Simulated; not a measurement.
**TiCl2: energy against volume**

This session on TiCl2 sets out to follow the energy without spin against volume.

Method: DFT r2SCAN+U, scalar-relativistic, plane waves, PAW.

**1. Starting point**

It takes space group Fm-3m (No. 225, cubic). Conventional cell: a = 6.427 Å, b = 6.427 Å, c = 6.427 Å, α = 90.00°, β = 90.00°, γ = 90.00°. Ti (site symmetry m-3m) is surrounded by 8 Cl at 2.78 Å. Around Cl (site symmetry -43m) lie 4 Ti at 2.78 Å.

Coordinates:

```xyz
3
Lattice="0.0000 3.2136 3.2136 3.2136 0.0000 3.2136 3.2136 3.2136 0.0000" Properties=species:S:1:pos:R:3 pbc="T T T"
Ti    0.0000    0.0000    0.0000
Cl    1.6068    1.6068    1.6068
Cl    4.8203    4.8203    4.8203
```

It is the result of an earlier relaxation at this level (volume 22.12 Å³/atom; gap on the mesh: 5.00 eV, site moments up to 1.7 μB).


**2. V/V0 = 0.8, start: no spin polarisation**

Contents of input.yaml:

```yaml
crystal:
  lattice:
    - [0.0, 2.9831989926, 2.9831989926]
    - [2.9831989926, 0.0, 2.9831989926]
    - [2.9831989926, 2.9831989926, 0.0]
  atoms:
    - { symbol: Ti, position: [0.0, 0.0, 0.0] }
    - { symbol: Cl, position: [0.25, 0.25, 0.25] }
    - { symbol: Cl, position: [0.75, 0.75, 0.75] }
basis:
  ecutwfc: 500
kpoints:
  mp_grid: { grid: [6, 6, 6] }
hamiltonian:
  xc: r2scan
  hubbard: { sites: [{ species: Ti, l: d, u_eff: 4.0 }] }
scf:
  occupations: { method: gaussian, width: 0.02 }
output:
  forces: true
  stress: true
  eigenvalues: true
```

Run with:

```console
$ dft run input.yaml --threads 1 --pin off --max-ram 2560MiB --backend cpu --events-out ev --progress --plain --runs-dir out
```

Output (excerpt; [...] marks lines left out):

```text
Warning: RAYON_NUM_THREADS=1 ignored (pool sized by the plan → 1); use --threads N
Ti: projections on atomic orbitals take those of the free atom [Ne] 3s2 3p6 3d2 4s2, of charge +0.00 (hamiltonian.pseudopotentials.projection_atoms); the dataset's partial waves leave at most 4.1e-7 of an orbital's norm unspanned inside its sphere
Cl: projections on atomic orbitals take those of the free atom [Ne] 3s2 3p5, of charge +0.00 (hamiltonian.pseudopotentials.projection_atoms); the dataset's partial waves leave at most 2.1e-7 of an orbital's norm unspanned inside its sphere
[...]
Pseudopotentials: kind: paw
Pseudopotential: Ti, paw, valence charge 12, recommended cutoff 500 eV (meta_gga), Ti.paw
Pseudopotential: Cl, paw, valence charge 7, recommended cutoff 500 eV (meta_gga), Cl.paw
Functional definition: r2SCAN
[...]
Crystal: 3 atoms, lattice volume = 53.098 Å³
Basis set: ecut = 500 eV, 1363 PW (Γ), exchange–correlation on 128×128×128 points (64 copies of the dense FFT grid, shifted against one another)
Bands: 17, of which v1, the nominal top of the filled ones, is band 13 counted from 1 (12 counted from 0)
Symmetry: 48 space group operations
Space group: Fm-3m (ITA 225), of the structure as read, at distance tolerance 3.8e-5 Å
k-points: 16 of 216
[...]
SCF iter   1: F=—  HF=-4672.085573 eV  |F-HF|=—  |Δ(HF+E_count)|=         —  Δρ=1.02e-1  dr2=8.22e0  dr2_τ=1.72e-1  ethr=3.10e-3  ⟨swp⟩=5.8  Hψ=1269  notcnv=0
[...]
SCF iter  10: F=-4671.428820 eV  HF=-4671.428820 eV  |F-HF|=1.20e-10  |Δ(HF+E_count)|=   1.53e-8  Δρ=8.64e-7  dr2=3.12e-10  dr2_τ=2.13e-11  ethr=3.85e-10  ⟨swp⟩=5.9  Hψ=1285  notcnv=0
[...]
SCF converged after 10 iterations
Free energy (F): -4671.428820 eV
[...]
E sigma→0 (E₀):  -4671.427692 eV
Entropy (-TS):   -0.002256 eV (-0.752 meV/atom)
Fermi energy:    10.543364 eV
[...]
--- Forces (eV/Å), atoms counted from 1 ---
  atom   1  Ti    -0.00000000     0.00000000    -0.00000000
  atom   2  Cl     0.00000000    -0.00000000     0.00000000
  atom   3  Cl     0.00000000     0.00000000     0.00000000
[...]
--- Stress (GPa, compression-positive) ---
       12.973005      -0.000000       0.000000
        0.000000      12.973005      -0.000000
        0.000000      -0.000000      12.973005
  P = ⅓ Tr σ = 12.9730 GPa (129.730 kbar)
--- Band table (eV; the first three rows and the last of 16) ---
  k-point 0: bands = ["-49.8673", "-25.0970", "-25.0970", "-25.0970", "-8.9555", "-6.1526", "3.3195", "3.3195", "3.3195", "6.5267", "6.5267", "6.5267", "9.9878", "9.9878", "14.1901", "14.2416", "14.2416"]
[...]
Occupation matrices written to <dir>
```

It took 4.2 s on 1 thread of Intel Xeon Platinum 8488C (Sapphire Rapids), shared host; peak memory 0.5 GiB.

This run gives -1557.1426 eV/atom at zero smearing, pressure 12.97 GPa and no gap on the mesh. The log warns that the count of filled bands differs between k-points.

**3. V/V0 = 0.86, start: no spin polarisation**

input.yaml, as its differences from that of step 2:

```diff
@@ -2,5 +2,5 @@
   lattice:
-    - [0.0, 2.9831989926, 2.9831989926]
-    - [2.9831989926, 0.0, 2.9831989926]
-    - [2.9831989926, 2.9831989926, 0.0]
+    - [0.0, 3.055988473, 3.055988473]
+    - [3.055988473, 0.0, 3.055988473]
+    - [3.055988473, 3.055988473, 0.0]
   atoms:
```

Run with:

```console
$ dft run input.yaml --threads 1 --pin off --max-ram 2560MiB --backend cpu --events-out ev --progress --plain --runs-dir out
```

Output (excerpt; [...] marks lines left out):

```text
Warning: RAYON_NUM_THREADS=1 ignored (pool sized by the plan → 1); use --threads N
Ti: projections on atomic orbitals take those of the free atom [Ne] 3s2 3p6 3d2 4s2, of charge +0.00 (hamiltonian.pseudopotentials.projection_atoms); the dataset's partial waves leave at most 4.1e-7 of an orbital's norm unspanned inside its sphere
Cl: projections on atomic orbitals take those of the free atom [Ne] 3s2 3p5, of charge +0.00 (hamiltonian.pseudopotentials.projection_atoms); the dataset's partial waves leave at most 2.1e-7 of an orbital's norm unspanned inside its sphere
[...]
[... 4 set-up lines as earlier in the session ...]
[...]
Crystal: 3 atoms, lattice volume = 57.080 Å³
[...]
SCF converged after 10 iterations
Free energy (F): -4671.662131 eV
[...]
E sigma→0 (E₀):  -4671.660480 eV
Entropy (-TS):   -0.003301 eV (-1.100 meV/atom)
Fermi energy:    9.476474 eV
[...]
--- Forces (eV/Å), atoms counted from 1 ---
  atom   1  Ti     0.00000000    -0.00000000     0.00000000
  atom   2  Cl     0.00000000    -0.00000000     0.00000000
  atom   3  Cl     0.00000000     0.00000000    -0.00000000
[...]
--- Stress (GPa, compression-positive) ---
        6.202856       0.000000       0.000000
       -0.000000       6.202856       0.000000
        0.000000      -0.000000       6.202856
  P = ⅓ Tr σ = 6.2029 GPa (62.029 kbar)
--- Band table (eV; the first three rows and the last of 16) ---
  k-point 0: bands = ["-50.9828", "-26.2005", "-26.2005", "-26.2005", "-9.5219", "-7.1178", "2.6957", "2.6957", "2.6957", "5.5447", "5.5447", "5.5447", "9.0127", "9.0127", "12.6914", "13.0166", "13.0166"]
[...]
Occupation matrices written to <dir>
```

It took 4.9 s on 1 thread of Intel Xeon Platinum 8488C (Sapphire Rapids), shared host; peak memory 0.49 GiB.

This run gives -1557.2202 eV/atom at zero smearing, pressure 6.20 GPa and no gap on the mesh. The log warns that the count of filled bands differs between k-points.

**4. V/V0 = 0.92, start: no spin polarisation**

input.yaml, as its differences from that of step 3:

```diff
@@ -2,5 +2,5 @@
   lattice:
-    - [0.0, 3.055988473, 3.055988473]
-    - [3.055988473, 0.0, 3.055988473]
-    - [3.055988473, 3.055988473, 0.0]
+    - [0.0, 3.1254664196, 3.1254664196]
+    - [3.1254664196, 0.0, 3.1254664196]
+    - [3.1254664196, 3.1254664196, 0.0]
   atoms:
```

Run with:

```console
$ dft run input.yaml --threads 1 --pin off --max-ram 2560MiB --backend cpu --events-out ev --progress --plain --runs-dir out
```

Output (excerpt; [...] marks lines left out):

```text
Warning: RAYON_NUM_THREADS=1 ignored (pool sized by the plan → 1); use --threads N
Ti: projections on atomic orbitals take those of the free atom [Ne] 3s2 3p6 3d2 4s2, of charge +0.00 (hamiltonian.pseudopotentials.projection_atoms); the dataset's partial waves leave at most 4.1e-7 of an orbital's norm unspanned inside its sphere
Cl: projections on atomic orbitals take those of the free atom [Ne] 3s2 3p5, of charge +0.00 (hamiltonian.pseudopotentials.projection_atoms); the dataset's partial waves leave at most 2.1e-7 of an orbital's norm unspanned inside its sphere
[...]
[... 4 set-up lines as earlier in the session ...]
[...]
Crystal: 3 atoms, lattice volume = 61.062 Å³
[...]
SCF iter  23: F=-4671.753596 eV  HF=-4671.753596 eV  |F-HF|=1.51e-7  |Δ(HF+E_count)|=   5.10e-7  Δρ=1.28e-5  dr2=4.30e-8  dr2_τ=8.19e-9  ethr=3.85e-10  ⟨swp⟩=4.8  Hψ=1115  notcnv=0
[...]
SCF converged after 23 iterations
Free energy (F): -4671.753596 eV
[...]
E sigma→0 (E₀):  -4671.751636 eV
Entropy (-TS):   -0.003921 eV (-1.307 meV/atom)
Fermi energy:    8.527709 eV
[...]
--- Forces (eV/Å), atoms counted from 1 ---
  atom   1  Ti     0.00000000    -0.00000000    -0.00000000
  atom   2  Cl    -0.00000000     0.00000000     0.00000000
  atom   3  Cl    -0.00000000     0.00000000     0.00000000
[...]
--- Stress (GPa, compression-positive) ---
        1.426068      -0.000000       0.000000
        0.000000       1.426068      -0.000000
        0.000000      -0.000000       1.426068
  P = ⅓ Tr σ = 1.4261 GPa (14.261 kbar)
--- Band table (eV; the first three rows and the last of 16) ---
  k-point 0: bands = ["-51.9704", "-27.1793", "-27.1793", "-27.1793", "-10.0215", "-7.9483", "2.1489", "2.1489", "2.1489", "4.6971", "4.6971", "4.6971", "8.1380", "8.1380", "11.3811", "11.9387", "11.9387"]
[...]
Occupation matrices written to <dir>
```

It took 17 s on 1 thread of Intel Xeon Platinum 8488C (Sapphire Rapids), shared host; peak memory 0.56 GiB.

Read-out: -1557.2505 eV/atom at zero smearing, pressure 1.43 GPa and no gap on the mesh. The log warns that the count of filled bands differs between k-points.

**5. V/V0 = 0.96, start: no spin polarisation**

input.yaml, as its differences from that of step 4:

```diff
@@ -2,5 +2,5 @@
   lattice:
-    - [0.0, 3.1254664196, 3.1254664196]
-    - [3.1254664196, 0.0, 3.1254664196]
-    - [3.1254664196, 3.1254664196, 0.0]
+    - [0.0, 3.170121973, 3.170121973]
+    - [3.170121973, 0.0, 3.170121973]
+    - [3.170121973, 3.170121973, 0.0]
   atoms:
```

Run with:

```console
$ dft run input.yaml --threads 1 --pin off --max-ram 2560MiB --backend cpu --events-out ev --progress --plain --runs-dir out
```

Output (excerpt; [...] marks lines left out):

```text
Warning: RAYON_NUM_THREADS=1 ignored (pool sized by the plan → 1); use --threads N
Ti: projections on atomic orbitals take those of the free atom [Ne] 3s2 3p6 3d2 4s2, of charge +0.00 (hamiltonian.pseudopotentials.projection_atoms); the dataset's partial waves leave at most 4.1e-7 of an orbital's norm unspanned inside its sphere
Cl: projections on atomic orbitals take those of the free atom [Ne] 3s2 3p5, of charge +0.00 (hamiltonian.pseudopotentials.projection_atoms); the dataset's partial waves leave at most 2.1e-7 of an orbital's norm unspanned inside its sphere
[...]
[... 4 set-up lines as earlier in the session ...]
[...]
Crystal: 3 atoms, lattice volume = 63.717 Å³
[...]
SCF iter  24: F=-4671.756657 eV  HF=-4671.756656 eV  |F-HF|=3.60e-7  |Δ(HF+E_count)|=   5.52e-7  Δρ=2.30e-5  dr2=7.56e-8  dr2_τ=4.43e-8  ethr=3.85e-10  ⟨swp⟩=2.8  Hψ=1051  notcnv=0
[...]
SCF converged after 24 iterations
Free energy (F): -4671.756657 eV
[...]
E sigma→0 (E₀):  -4671.754510 eV
Entropy (-TS):   -0.004294 eV (-1.431 meV/atom)
Fermi energy:    7.951433 eV
[...]
--- Forces (eV/Å), atoms counted from 1 ---
  atom   1  Ti     0.00000000    -0.00000000    -0.00000000
  atom   2  Cl    -0.00000000     0.00000000    -0.00000000
  atom   3  Cl    -0.00000000     0.00000000     0.00000000
[...]
--- Stress (GPa, compression-positive) ---
       -0.961417       0.000000      -0.000000
        0.000000      -0.961417       0.000000
       -0.000000       0.000000      -0.961417
  P = ⅓ Tr σ = -0.9614 GPa (-9.614 kbar)
--- Band table (eV; the first three rows and the last of 16) ---
  k-point 0: bands = ["-52.5682", "-27.7729", "-27.7729", "-27.7729", "-10.3235", "-8.4399", "1.8206", "1.8206", "1.8206", "4.1942", "4.1942", "4.1942", "7.6028", "7.6028", "10.5979", "11.2886", "11.2886"]
[...]
Occupation matrices written to <dir>
```

Run time: 13 s. Hardware: 1 thread of Intel Xeon Platinum 8488C (Sapphire Rapids), shared host; peak memory 0.56 GiB.

Read-out: -1557.2515 eV/atom at zero smearing, pressure -0.96 GPa and no gap on the mesh. The log warns that the count of filled bands differs between k-points.

(Continued in part 2 of 2.)
